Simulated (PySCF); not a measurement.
# C3H7AlBr− (SMILES [AlH3-][CH2]/C=C\Br): levels of theory compared

Wanted: a comparison of 6 runs (HF/STO-3G, HF/3-21G, B3LYP/6-31G*, PBE0/def2-SVP, wB97X/6-311G**) of C3H7AlBr−. The job is set up through a Python script.

The results are computed with PySCF 2.14.0.

## 1. The molecule

C3H7AlBr−: 12 atoms, total charge -1, spin state singlet. SMILES: `[AlH3-][CH2]/C=C\Br`. The shape comes from GFN2-xTB, which is rough for such elements, and wasn't checked as a minimum. This is one conformer, not always the lowest.

Bond lengths: Al1–C2 2.114 Å, C2–C3 1.441 Å, C3–C4 1.335 Å, C4–Br5 1.907 Å, Al1–H6 1.598 Å, Al1–H7 1.607 Å, Al1–H8 1.610 Å, C2–H9 1.095 Å, C2–H10 1.097 Å, C3–H11 1.088 Å, C4–H12 1.076 Å. Some angles: Al1–C2–C3 108.4°, C2–C3–C4 129.0°, C3–C4–Br5 122.7°, Al1–C2–H9 110.7°, Al1–C2–H10 104.9°, C3–C2–H9 112.6°, C3–C2–H10 111.3°, C2–Al1–H6 108.5°, C2–Al1–H7 104.8°, C2–Al1–H8 107.9°.

## 2. Energy and gradient at HF/STO-3G (run 1)

job.py

```python
from pyscf import gto

molecule = gto.M(
    atom='''
Al    -3.019612    -0.076591     1.798585
C      0.949247     0.166636     1.418107
C      1.521230     1.029579    -1.101030
C      2.266046    -0.307043    -3.107125
Br     2.982120    -3.835634    -2.939337
H     -3.836635    -2.965434     1.475895
H     -3.597604     0.978028     4.586535
H     -4.273899     1.673882    -0.351017
H      1.840348    -1.648276     1.857601
H      1.537746     1.555830     2.840882
H      1.191208     3.024526    -1.474119
H      2.439788     0.404496    -5.004959
''',
    unit='bohr',
    basis='sto-3g',
    charge=-1,
    max_memory=1860,
    verbose=3,
)

calc0 = molecule.RHF()
calc0.conv_tol = 1e-10
calc0.kernel()
if not calc0.converged:
    calc0 = calc0.newton().run(calc0.mo_coeff, calc0.mo_occ)

etot = calc0.e_tot
print('E = %.10f Eh' % etot)
grad = calc0.nuc_grad_method().kernel()
dip = calc0.dip_moment()
pop, q = calc0.mulliken_pop()
```

Started as:

```bash
$ OMP_NUM_THREADS=1 python job.py
```

Log:

```text
converged SCF energy = -2899.80818351521
E = -2899.8081835152 Eh
--------------- RHF gradients ---------------
         x                y                z
0 Al     0.0046987919    -0.0012676368    -0.0017923690
1 C     0.0410831096     0.0110885484    -0.0490104058
2 C    -0.0173624270     0.0015445630     0.0480933352
[... 8 lines of this table left out ...]
11 H    -0.0005407909    -0.0059005113    -0.0003161038
----------------------------------------------

WARN: System has nonzero charge -1; the dipole moment is origin-dependent.
[... 2 lines left out ...]
Dipole moment(X, Y, Z, Debye):  4.05920,  2.41108, -2.07560
[... 62 lines left out ...]
charge of   11H =      0.03538
```

Run time: 4.8 s. Hardware: 1 thread of Intel Xeon at 2.70GHz, shared host; peak memory 0.12 GiB.

## 3. Energy and gradient at HF/3-21G (run 2)

job.py

```python
import pyscf.grad
from pyscf import gto

molecule = gto.M(
    atom='''
Al    -3.019612    -0.076591     1.798585
C      0.949247     0.166636     1.418107
C      1.521230     1.029579    -1.101030
C      2.266046    -0.307043    -3.107125
Br     2.982120    -3.835634    -2.939337
H     -3.836635    -2.965434     1.475895
H     -3.597604     0.978028     4.586535
H     -4.273899     1.673882    -0.351017
H      1.840348    -1.648276     1.857601
H      1.537746     1.555830     2.840882
H      1.191208     3.024526    -1.474119
H      2.439788     0.404496    -5.004959
''',
    spin=0,
    verbose=4,
    unit='bohr',
    max_memory=1860,
    basis='3-21g',
    charge=-1,
)

mf = molecule.RHF()
mf.conv_tol = 1e-10
mf.kernel()
if not mf.converged:
    mf = mf.newton().run(mf.mo_coeff, mf.mo_occ)

etot = mf.e_tot
print('E = %.10f Eh' % etot)
grad = mf.Gradients().kernel()
mf.analyze()
```

Started as:

```bash
$ OMP_NUM_THREADS=1 python job.py
```

Log:

```text
PySCF version 2.14.0

[... 90 lines left out ...]
MO #1   energy= -486.629697159667  occ= 2
[... 14 lines left out ...]
MO #16  energy= -2.9358318998648   occ= 2
[... 14 lines left out ...]
MO #31  energy= -0.326073347159729 occ= 2
[... 14 lines left out ...]
MO #46  energy= 0.515675237428792  occ= 0
[... 14 lines left out ...]
MO #61  energy= 1.22501374044806   occ= 0
[... 14 lines left out ...]
MO #76  energy= 2.34565458633395   occ= 0
[... 92 lines left out ...]
WARN: System has nonzero charge -1; the dipole moment is origin-dependent.
Location of origin: [0. 0. 0.]

Dipole moment(X, Y, Z, Debye):  4.67511,  2.66003, -2.09396
```

Run time: 5.4 s. Hardware: 1 thread of Intel Xeon at 2.70GHz, shared host; peak memory 0.15 GiB.

Runs 3 to 5 aren't shown in full; the table further down has their settings and results.

## 4. Energy and gradient at wB97X/6-311G(d,p) (run 6)

run.py

```python
from pyscf import gto, dft

mol = gto.M(
    atom='''
Al    -3.019612    -0.076591     1.798585
C      0.949247     0.166636     1.418107
C      1.521230     1.029579    -1.101030
C      2.266046    -0.307043    -3.107125
Br     2.982120    -3.835634    -2.939337
H     -3.836635    -2.965434     1.475895
H     -3.597604     0.978028     4.586535
H     -4.273899     1.673882    -0.351017
H      1.840348    -1.648276     1.857601
H      1.537746     1.555830     2.840882
H      1.191208     3.024526    -1.474119
H      2.439788     0.404496    -5.004959
''',
    verbose=4,
    charge=-1,
    max_memory=1860,
    unit='bohr',
    spin=0,
    basis='6-311g**',
)

calc0 = dft.RKS(mol, xc='wb97x')
calc0.conv_tol = 1e-10
calc0.grids.level = 5
calc0.kernel()
if not calc0.converged:
    calc0 = calc0.newton().run(calc0.mo_coeff, calc0.mo_occ)

e_final = calc0.e_tot
print('Final energy', e_final)
grad = calc0.nuc_grad_method().kernel()
dip = calc0.dip_moment()
pop, q = calc0.mulliken_pop()
```

Started as:

```bash
$ OMP_NUM_THREADS=1 python run.py
```

Log:

```text
PySCF version 2.14.0

[... 83 lines left out ...]
converged SCF energy = -2935.11528573343
Final energy -2935.1152857334255
[... 13 lines left out ...]
WARN: System has nonzero charge -1; the dipole moment is origin-dependent.
[... 2 lines left out ...]
Dipole moment(X, Y, Z, Debye):  4.57217,  2.53748, -1.93748
[... 179 lines left out ...]
charge of   11H =      0.11872
```

Wall time 3.3 min (1 thread of Intel Xeon at 2.70GHz, shared host); peak memory 2.1 GiB.

## 5. Overview of the runs

```
run                               level  integration grid  Cartesian functions   energy (Eh)  HOMO energy (eV)  LUMO energy (eV)  HOMO–LUMO gap (eV)  wall time
  1                           HF/STO-3G                 –                   no  -2899.808184             -1.24             13.19               14.43      4.8 s
  2                            HF/3-21G                 –                   no  -2917.643798             -4.05              8.53               12.58      5.4 s
  3  B3LYP/6-31G* (spherical functions)                 5                   no  -2934.847663             -1.39              4.20                5.58       67 s
  4  B3LYP/6-31G* (Cartesian functions)                 5                  yes  -2934.860136             -1.39              4.18                5.58       80 s
  5                       PBE0/def2-SVP                 5                   no  -2934.090844             -1.78              4.60                6.38       77 s
  6                      wB97X/6-311G**                 5                   no  -2935.115286             -4.12              6.17               10.29    3.3 min
```

## 6. Outcome

| quantity | value |
| --- | --- |
| run 6: total energy | -2935.11529 Eh |
| run 6: HOMO energy | -4.12 eV |
| run 6: LUMO energy | 6.17 eV |
| run 6: HOMO–LUMO gap (to an unbound level, set by the basis) | 10.29 eV |
| run 6: largest force on an atom | 0.793 eV/Å |

**Reading.** The HOMO–LUMO gap runs from 5.58 eV (B3LYP/6-31G*) to 14.43 eV (HF/STO-3G). The two ends differ in method and basis. The empty levels of an anion lie above zero and hang on the basis. Totals of different functionals can't be ranked against each other. In run 1 the basis is minimal, so the values are rough. All runs together took 7.3 min, the longest 3.3 min.
